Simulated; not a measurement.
**An O vacancy in bixbyite In2O3, 79 atoms, charge 0**

How high is the barrier for this jump? The start is relaxed, a band joins it to the far end, and PBEsol and HSE06 are the levels used.

Program: an electronic-structure code, PAW, plane waves. These are calculated values, not measurements.

## 1. The starting cell

79 atoms (32 In, 47 O); a = 10.161 Å, b = 10.161 Å, c = 10.161 Å, α = 90.00°, β = 90.00°, γ = 90.00°. All atoms were shaken off their sites by about 0.02 Å along each axis. Defect site 1: (0.610, 0.345, 0.382).

Plan of the steps: (2) PBEsol relaxation at the single k point (¼, ¼, ¼), on 1 × NVIDIA GB300 Max-Q with 8 threads of Arm Neoverse-V2; (3) HSE06 single point at the single k point (¼, ¼, ¼), on 1 × NVIDIA GB300 Max-Q with 8 threads of Arm Neoverse-V2; (4) PBEsol band at the single k point (¼, ¼, ¼), on 1 × NVIDIA GB300 Max-Q with 8 threads of Arm Neoverse-V2; (5) HSE06 single point at the single k point (¼, ¼, ¼), on 1 × NVIDIA GB300 Max-Q with 8 threads of Arm Neoverse-V2.

## 2. Relaxing the atoms with PBEsol

File in.yaml:

```yaml
crystal:
  lattice:
    - [10.161438, 0.000000, 0.000000]
    - [0.000000, 10.161438, 0.000000]
    - [0.000000, 0.000000, 10.161438]
  atoms:
    - { symbol: In, position: [0.250629, 0.249259, 0.250595] }
    - { symbol: In, position: [0.462370, 0.996642, 0.250157] }
    - { symbol: In, position: [0.033871, 0.998839, 0.750202] }
    - { symbol: In, position: [0.250338, 0.468995, 0.998359] }
    - { symbol: In, position: [0.747443, 0.032364, 0.001702] }
    - { symbol: In, position: [0.001457, 0.248040, 0.468387] }
    - { symbol: In, position: [0.999898, 0.752039, 0.031064] }
    - { symbol: In, position: [0.033120, 0.496153, 0.247453] }
    - { symbol: In, position: [0.252372, 0.031752, 0.499961] }
    - { symbol: In, position: [0.503537, 0.252233, 0.034639] }
    - { symbol: In, position: [0.534288, 0.496133, 0.247738] }
    - { symbol: In, position: [0.749985, 0.534159, 0.998315] }
    - { symbol: In, position: [0.250628, 0.966866, 0.002196] }
    - { symbol: In, position: [0.501157, 0.249863, 0.535533] }
    - { symbol: In, position: [0.533024, 0.997727, 0.753045] }
    - { symbol: In, position: [0.966041, 0.000669, 0.250736] }
    - { symbol: In, position: [0.747286, 0.252600, 0.251085] }
    - { symbol: In, position: [0.748522, 0.464619, 0.498106] }
    - { symbol: In, position: [0.250226, 0.533333, 0.499745] }
    - { symbol: In, position: [0.995166, 0.751763, 0.532895] }
    - { symbol: In, position: [0.995577, 0.248275, 0.967123] }
    - { symbol: In, position: [0.248101, 0.747312, 0.247280] }
    - { symbol: In, position: [0.501250, 0.751601, 0.465577] }
    - { symbol: In, position: [0.250520, 0.250073, 0.749858] }
    - { symbol: In, position: [0.468516, 0.500012, 0.748167] }
    - { symbol: In, position: [0.750788, 0.752711, 0.747832] }
    - { symbol: In, position: [0.248387, 0.748656, 0.751503] }
    - { symbol: In, position: [0.749512, 0.746199, 0.251209] }
    - { symbol: In, position: [0.751635, 0.252315, 0.748936] }
    - { symbol: In, position: [0.964387, 0.497732, 0.750421] }
    - { symbol: In, position: [0.750222, 0.963253, 0.498766] }
    - { symbol: In, position: [0.500623, 0.749558, 0.965001] }
    - { symbol: O, position: [0.392418, 0.157402, 0.378214] }
    - { symbol: O, position: [0.109823, 0.153854, 0.617427] }
    - { symbol: O, position: [0.382555, 0.387049, 0.153492] }
    - { symbol: O, position: [0.381458, 0.608793, 0.344791] }
    - { symbol: O, position: [0.617478, 0.108206, 0.156703] }
    - { symbol: O, position: [0.155700, 0.383351, 0.386557] }
    - { symbol: O, position: [0.344536, 0.382699, 0.610371] }
    - { symbol: O, position: [0.153781, 0.618246, 0.113610] }
    - { symbol: O, position: [0.110658, 0.348714, 0.117395] }
    - { symbol: O, position: [0.118738, 0.113113, 0.344790] }
    - { symbol: O, position: [0.346438, 0.119274, 0.108123] }
    - { symbol: O, position: [0.608877, 0.657154, 0.118780] }
    - { symbol: O, position: [0.389022, 0.847179, 0.118980] }
    - { symbol: O, position: [0.847330, 0.885340, 0.110338] }
    - { symbol: O, position: [0.655965, 0.380082, 0.109831] }
    - { symbol: O, position: [0.881873, 0.105973, 0.848638] }
    - { symbol: O, position: [0.654728, 0.115481, 0.610620] }
    - { symbol: O, position: [0.843065, 0.119833, 0.389838] }
    - { symbol: O, position: [0.381770, 0.110797, 0.650622] }
    - { symbol: O, position: [0.891346, 0.345878, 0.616875] }
    - { symbol: O, position: [0.890752, 0.154829, 0.117254] }
    - { symbol: O, position: [0.880937, 0.389770, 0.344696] }
    - { symbol: O, position: [0.879704, 0.609637, 0.156197] }
    - { symbol: O, position: [0.109933, 0.847628, 0.882088] }
    - { symbol: O, position: [0.114701, 0.609823, 0.650551] }
    - { symbol: O, position: [0.116924, 0.389152, 0.847108] }
    - { symbol: O, position: [0.110987, 0.650380, 0.380943] }
    - { symbol: O, position: [0.616877, 0.892161, 0.348652] }
    - { symbol: O, position: [0.115192, 0.891399, 0.156003] }
    - { symbol: O, position: [0.346469, 0.879015, 0.390631] }
    - { symbol: O, position: [0.155852, 0.880833, 0.612582] }
    - { symbol: O, position: [0.345258, 0.617080, 0.889164] }
    - { symbol: O, position: [0.388302, 0.343972, 0.881901] }
    - { symbol: O, position: [0.611464, 0.153401, 0.882146] }
    - { symbol: O, position: [0.155598, 0.116944, 0.888423] }
    - { symbol: O, position: [0.888676, 0.654680, 0.881404] }
    - { symbol: O, position: [0.883776, 0.890445, 0.660394] }
    - { symbol: O, position: [0.653062, 0.882387, 0.889804] }
    - { symbol: O, position: [0.609992, 0.847523, 0.619660] }
    - { symbol: O, position: [0.391033, 0.654506, 0.618327] }
    - { symbol: O, position: [0.889382, 0.843855, 0.383418] }
    - { symbol: O, position: [0.617938, 0.608336, 0.845725] }
    - { symbol: O, position: [0.618765, 0.390604, 0.654596] }
    - { symbol: O, position: [0.384509, 0.894674, 0.844513] }
    - { symbol: O, position: [0.845984, 0.621310, 0.610792] }
    - { symbol: O, position: [0.656101, 0.614710, 0.390669] }
    - { symbol: O, position: [0.850332, 0.382059, 0.885937] }
  symmetry: { detect: false }
kpoints:
  mp_grid: { grid: [1, 1, 1], shift: [0.25, 0.25, 0.25] }
hamiltonian:
  xc: pbesol
scf:
  occupations: { method: fermi_dirac, width: 0.01 }
relax:
  f_tol: 0.03
  max_steps: 80
  escape_saddle: false
  adjacent_minimum: "off"
output:
  forces: true
  eigenvalues: true
  populations: true
```

On the command line:

```sh
$ dft run in.yaml --threads 8 --pin off --max-ram 118750MiB --runs-dir r --events-out ev --progress --plain --backend cuda --devices 0,
```

The runs that follow: HSE06 single point; Nudged elastic band for the jump; Single point with HSE06.

Before running it: what results should come out? Wanted: for each run, top filled to lowest empty.

**Answer**, as computed:

| level | time | top filled to lowest empty (eV) |
| --- | --- | --- |
| PBEsol, relaxation | 6.9 s (GPU) | 1.00 |
| HSE06 | 40 s (GPU) | 1.35 |
| HSE06, at the band's top | 39 s (GPU) | 1.41 |

```
                   quantity                             value
                 relaxation  5 recorded steps, 0.76 eV gained
              largest shift                     0.16 Å (In11)
barrier forwards, backwards                     1.33, 1.36 eV
                       jump                       O by 2.65 Å
            band iterations                                 8
    top less start by HSE06                           1.59 eV
```

Relaxation gains 0.76 eV, with shifts up to 0.16 Å (In11). The PBEsol barrier is 1.33 eV forwards and 1.36 eV back, about 52 times kT at 300 K. The cell's size and k points aren't converged for it. The top is a first-order saddle. On the same two geometries HSE06 gives 1.59 eV. At the same k points, PBEsol gives a spacing 0.35 eV smaller than the 1.35 eV of HSE06. In a defect cell this spacing can involve defect levels, so it need not be the gap.
